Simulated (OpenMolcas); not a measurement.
**Re⁵⁺ with 6 ligands (chloride): CASSCF and CASPT2 levels and susceptibility**

Which state of Re⁵⁺ lies lowest among these ligands, how large is the field, and what χT follows?

The numbers are computed with OpenMolcas 26.06 (state-averaged CASSCF and CASPT2, spin-orbit coupling by RASSI with atomic mean-field integrals), except any that are marked as measured or tabulated.

**1. Starting point**

| Property | Result |
| --- | --- |
| Species | Re⁵⁺ (rhenium, Z = 75, 70 electrons) |
| Basis | ANO-RCC-VTZP [8s7p5d3f2g1h], 212 functions with the ligands |
| Scalar Hamiltonian | DKH2, point nucleus |
| Inactive shells | 1s 2s 2p 3s 3p 3d 4s 4p 4d 4f 5s 5p of the metal, and all ligand shells |
| Active space | 2 electrons in 5 orbitals (5d) |
| Some configurations of this space | 5d² |
| Orbitals | optimised for each spin and parity, averaged over all roots |

Outer shells as boxes (Hund's rule):

5d2
```
5d [↑ ][↑ ][  ][  ][  ]
```

Re⁵⁺ is taken with 6 ligands (chloride) in octahedron coordination (Oh) at 2.23 Å. A charge of +0.167 e stands 2.4 Å behind each ligand. Ligand basis ANO-RCC-VDZP. The distances are assumed, not relaxed.

```xyz
7

Re    0.0000    0.0000    0.0000
Cl    2.2300    0.0000    0.0000
Cl    0.0000    2.2300    0.0000
Cl   -2.2300    0.0000    0.0000
Cl    0.0000   -2.2300    0.0000
Cl    0.0000    0.0000    2.2300
Cl    0.0000    0.0000   -2.2300
```

The work runs as a chain of OpenMolcas steps in one folder; each step below is one input file. Labels, J, g values, rates, χT and fits are worked out afterwards by a script from the matrices that RASSI stores. The input lists half of the charges; inversion (Group=XYZ) makes the rest.

**2. One- and two-electron integrals**

Contents of a.inp:

```
&GATEWAY
Coord
7

Re 0.0 0.0 0.0
Cl 2.230000 0.000000 0.000000
Cl 0.000000 2.230000 0.000000
Cl -2.230000 0.000000 0.000000
Cl 0.000000 -2.230000 0.000000
Cl 0.000000 0.000000 2.230000
Cl 0.000000 0.000000 -2.230000
Basis=Re.ANO-RCC-VTZP,Cl.ANO-RCC-VDZP
Group=XYZ
NoMove
AngMom=0.0 0.0 0.0
AMFI
RICD
XField
3 Angstrom 0
4.630000 0.000000 0.000000 0.166667
0.000000 4.630000 0.000000 0.166667
0.000000 0.000000 4.630000 0.166667
&SEWARD
```

Launch:

```
> OMP_NUM_THREADS=1 MOLCAS_MEM=2457 MOLCAS_PROJECT=a pymolcas a.inp > a.log
```

What it wrote:

```text
Basis set label: RE.ANO-RCC...8S7P5D3F2G1H.

      Electronic valence basis set:
      ------------------
      Associated Effective Charge  75.000000 au
      Associated Actual Charge     75.000000 au
      Nuclear Model: Point charge

      Shell  nPrim  nBasis  Cartesian Spherical Contaminant
         s      24       8        X
         p      21       7        X
         d      15       5                 X
         f      11       3                 X
         g       4       2                 X
         h       2       1                 X
                  Relativistic Douglas-Kroll-Hess integrals:
                    - DKH order of Hamiltonian: 2
                    - DKH order of Properties : 0
                  Atomic mean-field integrals
```

**3. Reference wave functions, triplets of even parity, 10 roots**

Contents of a.inp:

```
&RASSCF
FileOrb=start.orb
Symmetry=1
Spin=3
nActEl=2 0 0
Inactive=42 46
Ras2=5 0
CIRoot=10 10 1
SDav=10
CIMx=300
Iter=150 100
PrWF=0.3
OrbListing=Nothing
MaxOrb=0
LevShft=1.0
>>> COPY $Project.JobIph JOB001
```

Launch:

```
> OMP_NUM_THREADS=1 MOLCAS_MEM=2457 MOLCAS_PROJECT=a pymolcas a.inp > a.log
```

start.orb holds start orbitals that the driver prepared beforehand, or those of the step before.

What it wrote (excerpt; [...] marks lines left out):

```text
[...]
      Number of active orbitals                  5
[...]
      Spin quantum number                      1.0
[...]
      Active orbitals                            5   0
[...]
      Number of CSFs                            10
      Number of root(s) required                10
[...]
      Convergence after 16 iterations
[...]
      Natural orbitals and occupation numbers for root  1
      sym 1:   0.995365   0.995365  -0.000000   0.004635   0.004635
      Natural orbitals and occupation numbers for root  2
      sym 1:   0.995369   0.004631   0.004631   0.995369  -0.000000
      Natural orbitals and occupation numbers for root  3
      sym 1:   0.004650   0.995350   0.000000   0.995350   0.004650
::    RASSCF root number  1 Total energy: -19442.52300067
::    RASSCF root number  2 Total energy: -19442.52300067
::    RASSCF root number  3 Total energy: -19442.52300067
[...]
::    RASSCF root number  7 Total energy: -19442.33396281
::    RASSCF root number  8 Total energy: -19442.33396281
::    RASSCF root number  9 Total energy: -19442.33396281
::    RASSCF root number 10 Total energy: -19442.19895592
```

**4. Reference wave functions, singlets of even parity, 15 roots**

Contents of a.inp:

```
&RASSCF
FileOrb=start.orb
Symmetry=1
Spin=1
nActEl=2 0 0
Inactive=42 46
Ras2=5 0
CIRoot=15 15 1
SDav=15
CIMx=300
Iter=150 100
PrWF=0.3
OrbListing=Nothing
MaxOrb=0
LevShft=1.0
>>> COPY $Project.JobIph JOB002
```

Launch:

```
> OMP_NUM_THREADS=1 MOLCAS_MEM=2457 MOLCAS_PROJECT=a pymolcas a.inp > a.log
```

What it wrote (excerpt; [...] marks lines left out):

```text
[...]
      Number of active orbitals                  5
[...]
      Spin quantum number                      0.0
[...]
      Active orbitals                            5   0
[...]
      Number of CSFs                            15
      Number of root(s) required                15
[...]
      Convergence after 12 iterations
[...]
      Natural orbitals and occupation numbers for root  1
      sym 1:   0.997429   0.002013   0.000000   0.998497   0.002061
      Natural orbitals and occupation numbers for root  2
      sym 1:   1.011111   0.984967   0.000000   0.002535   0.001387
      Natural orbitals and occupation numbers for root  3
      sym 1:   0.003951   0.964558   0.000884   1.030607   0.000000
::    RASSCF root number  1 Total energy: -19442.48840271
::    RASSCF root number  2 Total energy: -19442.48840270
::    RASSCF root number  3 Total energy: -19442.48840270
[...]
::    RASSCF root number 12 Total energy: -19442.31868420
::    RASSCF root number 13 Total energy: -19442.16329135
::    RASSCF root number 14 Total energy: -19442.16329135
::    RASSCF root number 15 Total energy: -19442.12428224
```

**5. RASSI: spin-orbit coupling between the states**

Contents of a.inp:

```
&RASSI
NrOfJobIphs=2 10 15
1 2 3 4 5 6 7 8 9 10
1 2 3 4 5 6 7 8 9 10 11 12 13 14 15
IphNames
JOB001
JOB002
EJob
SpinOrbit
DIPRint=1.0
SOCoupling=1000.0
Subsets=2
Property=9
'ANGMOM' 1 'ANGMOM' 2 'ANGMOM' 3 'MLTPL  1' 1 'MLTPL  1' 2 'MLTPL  1' 3
'AMFI' 1 'AMFI' 2 'AMFI' 3
SOProperty=3
'ANGMOM' 1 'ANGMOM' 2 'ANGMOM' 3
```

Launch:

```
> OMP_NUM_THREADS=1 MOLCAS_MEM=2457 MOLCAS_PROJECT=a pymolcas a.inp > a.log
```

What it wrote (excerpt; [...] marks lines left out):

```text
SPIN-FREE ENERGIES:
  (Shifted by EMIN (a.u.) =     -19442.5230006720)
 SF State       Relative EMIN(au)   Rel lowest level(eV)    D:o, cm**(-1)
     1             0.0000000000        0.0000000000              0.0000
     2             0.0000000000        0.0000000000              0.0000
     3             0.0000000000        0.0000000000              0.0000
    11             0.0345979669        0.9414586419           7593.3760
    12             0.0345979669        0.9414586419           7593.3760
    13             0.0345979669        0.9414586419           7593.3760
    14             0.0379714148        1.0332548331           8333.7623
    15             0.0379714148        1.0332548331           8333.7623
    16             0.0840418849        2.2868961916          18445.0617
     4             0.1590138916        4.3269884225          34899.5152
[...]
Eigenvalues of complex Hamiltonian:
   -----------------------------------
  (Shifted by EMIN (a.u.) =     -19442.5230006720)
 SO State       Relative EMIN(au)   Rel lowest level(eV)    D:o, cm**(-1)
     1            -0.0115846605        0.0000000003              0.0000
     2            -0.0115846606        0.0000000000              0.0000
     3            -0.0109808698        0.0164299822            132.5167
     4            -0.0109808698        0.0164299830            132.5167
     5            -0.0109808698        0.0164299845            132.5168
     6             0.0058969145        0.4756978911           3836.7622
     7             0.0058969145        0.4756978903           3836.7622
     8             0.0058969145        0.4756978922           3836.7623
     9             0.0093889070        0.5707198487           4603.1660
    10             0.0345473409        1.2553157095          10124.8040
    11             0.0345473409        1.2553157110          10124.8040
[...]
```

These steps took 88 s in all on 1 thread of Arm Neoverse V2, shared host.

Spin-free states, with their symmetry labels:

| state | degeneracy | E (cm-1) |
| --- | --- | --- |
| 3T1 | 3 | 0 |
| 1T2 | 3 | 7593 |
| 1E | 2 | 8334 |
| 1A1 | 1 | 18445 |
| 3T2 | 3 | 34900 |
| 3T1 | 3 | 41489 |
| 1T1 | 3 | 41871 |
| 1T2 | 3 | 44842 |
| 3A2 | 1 | 71120 |
| 1E | 2 | 78947 |
| 1A1 | 1 | 87509 |

With spin-orbit coupling:

```
E (cm-1)  Degeneracy  Label  2S+1
     0.0           2      E     3
   132.5           3            3
    3837           3            3
    4603           1            3
   10125           3     T2     1
   11006           2      E     1
   21398           1     A1     1
   36053           1            3
   36662           3            3
   37795           3            3
   37853           2      E     3
   42461           1     A1     3
   42823           3     T2     1
   43119           3     T1     3
   45559           2      E     3
   46847           3            3
   48040           3     T2     1
   74249           3            3
   81965           2      E     1
   90540           1     A1     1
```

Powder χT (cm³ K/mol): 0.00 at 2 K, 0.01 at 5 K, 0.01 at 10 K, 0.03 at 20 K, 0.07 at 50 K, 0.12 at 100 K, 0.15 at 150 K, 0.17 at 200 K, 0.18 at 250 K, 0.19 at 300 K.

A ligand-field fit to the states below 45000 cm-1 gives 10Dq = 35242 cm-1, B = 572 cm-1 and C = 1847 cm-1 (C/B = 3.23), with a deviation of 474 cm-1.

The orbitals of the open shell are 60 to 80 % metal; the Mulliken charge of the metal is +0.91 e.

**6. CASPT2: IPEA 0.25, imaginary shift 0.1 (closed shells correlated: 5s 5p of the metal, with ligand shells; the Frozen line counts the rest)**

Contents of a.inp:

```
>>> COPY JOB001 $Project.JobIph
&CASPT2
Multistate=10 1 2 3 4 5 6 7 8 9 10
NoMult
Frozen=29 31
IPEA=0.25
Imaginary=0.1
MaxIter=60
WThr=0.0 0.3 0.05
PrWF=0.5
NoMix
>>> COPY JOB002 $Project.JobIph
&CASPT2
Multistate=15 1 2 3 4 5 6 7 8 9 10 11 12 13 14 15
NoMult
Frozen=29 31
IPEA=0.25
Imaginary=0.1
MaxIter=60
WThr=0.0 0.3 0.05
PrWF=0.5
NoMix
```

What it wrote:

```text
Orbital specifications:
      -----------------------

      Symmetry species                           1   2
                                                ag  au
      Frozen orbitals                           29  31
      Inactive orbitals                         13  15
      Active orbitals                            5   0
      Secondary orbitals                        58  61
      Deleted orbitals                           0   0
      Number of basis functions                105 107
Type of calculation                        SS-CASPT2
      Fock operator                              state-specific
      IPEA shift                                 0.25
      Real shift                                 0.00
      Imaginary shift                            0.10
      The input orbitals will be transformed to quasi-canonical
Reference energy:      -19442.5230006720
      E2 (Non-variational):      -1.4551469142
      Shift correction:          -0.0028303579
      E2 (Variational):          -1.4579772721
      Total energy:          -19443.9809779441
      Residual norm:              0.0000007459
      Reference weight:           0.63377
      Contributions to the CASPT2 correlation energy
      Active & Virtual Only:         -0.0038614262
      One Inactive Excited:          -0.1529090652
      Two Inactive Excited:          -1.2983764228
Reference energy:      -19442.5230006719
      E2 (Non-variational):      -1.4553264246
      Shift correction:          -0.0028339596
      E2 (Variational):          -1.4581603842
      Total energy:          -19443.9811610561
      Residual norm:              0.0000007539
      Reference weight:           0.63368
      Contributions to the CASPT2 correlation energy
      Active & Virtual Only:         -0.0038672186
      One Inactive Excited:          -0.1530860059
      Two Inactive Excited:          -1.2983732002
::    CASPT2 Root  1     Total energy: -19443.98097794
::    CASPT2 Root  2     Total energy: -19443.98116106
::    CASPT2 Root  3     Total energy: -19443.98163552
::    CASPT2 Root  4     Total energy: -19443.82147888
::    CASPT2 Root  5     Total energy: -19443.82135129
::    CASPT2 Root  6     Total energy: -19443.82136122
::    CASPT2 Root  7     Total energy: -19443.79911919
::    CASPT2 Root  8     Total energy: -19443.79915394
::    CASPT2 Root  9     Total energy: -19443.79913166
::    CASPT2 Root 10     Total energy: -19443.65601807
Orbital specifications:
      -----------------------

      Symmetry species                           1   2
                                                ag  au
      Frozen orbitals                           29  31
      Inactive orbitals                         13  15
      Active orbitals                            5   0
      Secondary orbitals                        58  61
      Deleted orbitals                           0   0
      Number of basis functions                105 107
Type of calculation                        SS-CASPT2
      Fock operator                              state-specific
      IPEA shift                                 0.25
      Real shift                                 0.00
      Imaginary shift                            0.10
      The input orbitals will be transformed to quasi-canonical
Reference energy:      -19442.4884027050
      E2 (Non-variational):      -1.4697010948
      Shift correction:          -0.0029170399
      E2 (Variational):          -1.4726181347
      Total energy:          -19443.9610208397
      Residual norm:              0.0000004412
      Reference weight:           0.62993
      Contributions to the CASPT2 correlation energy
      Active & Virtual Only:         -0.0079592356
      One Inactive Excited:          -0.1553139138
      Two Inactive Excited:          -1.3064279454
Reference energy:      -19442.4884027048
      E2 (Non-variational):      -1.4697575743
      Shift correction:          -0.0029203289
      E2 (Variational):          -1.4726779033
      Total energy:          -19443.9610806081
      Residual norm:              0.0000004128
      Reference weight:           0.62986
      Contributions to the CASPT2 correlation energy
      Active & Virtual Only:         -0.0079967299
      One Inactive Excited:          -0.1552923433
      Two Inactive Excited:          -1.3064685011
::    CASPT2 Root  1     Total energy: -19443.96102084
::    CASPT2 Root  2     Total energy: -19443.96108061
::    CASPT2 Root  3     Total energy: -19443.96103393
::    CASPT2 Root  4     Total energy: -19443.95877381
::    CASPT2 Root  5     Total energy: -19443.95899824
::    CASPT2 Root  6     Total energy: -19443.92384840
::    CASPT2 Root  7     Total energy: -19443.80510866
::    CASPT2 Root  8     Total energy: -19443.80505865
::    CASPT2 Root  9     Total energy: -19443.80463694
::    CASPT2 Root 10     Total energy: -19443.79863908
::    CASPT2 Root 11     Total energy: -19443.79866094
::    CASPT2 Root 12     Total energy: -19443.79602448
::    CASPT2 Root 13     Total energy: -19443.64306826
::    CASPT2 Root 14     Total energy: -19443.64296609
::    CASPT2 Root 15     Total energy: -19443.61638384
```

This run took 4.1 min in all on 1 thread of Arm Neoverse V2, shared host.

SS-CASPT2: lowest energy less the reference's lowest, -1.4583 hartree; reference weights 0.615 to 0.634.

States without spin-orbit coupling:

| state | degeneracy | E (cm-1) |
| --- | --- | --- |
| 3T1 | 3 | 0 |
| 1T2 | 3 | 4436 |
| 1E | 2 | 4910 |
| 1A1 | 1 | 12600 |
| 3T2 | 3 | 35085 |
| 1T1 | 3 | 38699 |
| 3T1 | 3 | 39971 |
| 1T2 | 3 | 40270 |
| 3A2 | 1 | 71382 |
| 1E | 2 | 74235 |
| 1A1 | 1 | 80081 |

With spin-orbit coupling:

| E (cm-1) | Degeneracy | Label | 2S+1 |
| --- | --- | --- | --- |
| 0 | 2 | E | 3 |
| 130 | 3 |  | 3 |
| 4040 | 3 |  | 3 |
| 4350 | 1 |  | 3 |
| 7420 | 3 | T2 | 1 |
| 8030 | 2 | E | 1 |
| 16320 | 1 | A1 | 1 |
| 36450 | 1 |  | 3 |
| 36970 | 3 |  | 3 |
| 37910 | 3 |  | 3 |
| 38070 | 2 | E | 3 |
| 40430 | 3 |  | 1 |
| 41010 | 1 | A1 | 3 |
| 41430 | 3 |  | 3 |
| 44360 | 3 | T2 | 1 |
| 44370 | 2 | E | 3 |
| 45070 | 3 |  | 3 |
| 74700 | 3 |  | 3 |
| 77520 | 2 | E | 1 |
| 83400 | 1 | A1 | 1 |

Powder χT (cm³ K/mol): 0.00 at 2 K, 0.01 at 5 K, 0.01 at 10 K, 0.02 at 20 K, 0.06 at 50 K, 0.10 at 100 K, 0.12 at 150 K, 0.13 at 200 K, 0.15 at 250 K, 0.16 at 300 K.

**7. The methods side by side**

A. CASSCF
B. SS-CASPT2, IPEA 0.25, imaginary shift 0.1 (closed shells correlated: 5s 5p of the metal, with ligand shells; the Frozen line counts the rest)

| method | ground state | first state of that spin (cm-1) | first gap with spin-orbit (cm-1) | χT at 300 K |
| --- | --- | --- | --- | --- |
| A | 3T1 | 3T2 34900 | 132.5 | 0.19 |
| B | 3T1 | 3T2 35090 | 134.8 | 0.16 |

**8. What came out**

| quantity | value |
| --- | --- |
| method | SS-CASPT2, IPEA 0.25, imaginary shift 0.1 (closed shells correlated: 5s 5p of the metal, with ligand shells; the Frozen line counts the rest) |
| spin-free ground state | 3T1, 3-fold in its orbital part |
| first state of the same spin within the active space | 3T2 at 35100 cm⁻¹ |
| lowest level | 2-fold E, g = 0.00, 0.00, 0.00 |
| next level | 134.8 cm⁻¹ |
| χT at 300 K | 0.16 cm³ K/mol |
| effective moment at 300 K | 1.12 μB |

Cost by method:

| method | time of its own steps | time with the reference |
| --- | --- | --- |
| A. CASSCF | 88 s | 88 s |
| B. SS-CASPT2, IPEA 0.25, imaginary shift 0.1, +5s 5p | 4.1 min | 5.5 min |

Times are of one thread on a shared host.

The spin-free ground state (3T1) is 3-fold and keeps the highest spin of the shell. χT at 300 K is 0.16, against 1.00 cm³ K/mol for the spin alone, so spin-orbit coupling lowers it. CASPT2 does not keep the components of a term degenerate, and the means are used. The bonds are covalent and no ligand orbital is active, so the numbers are rough.
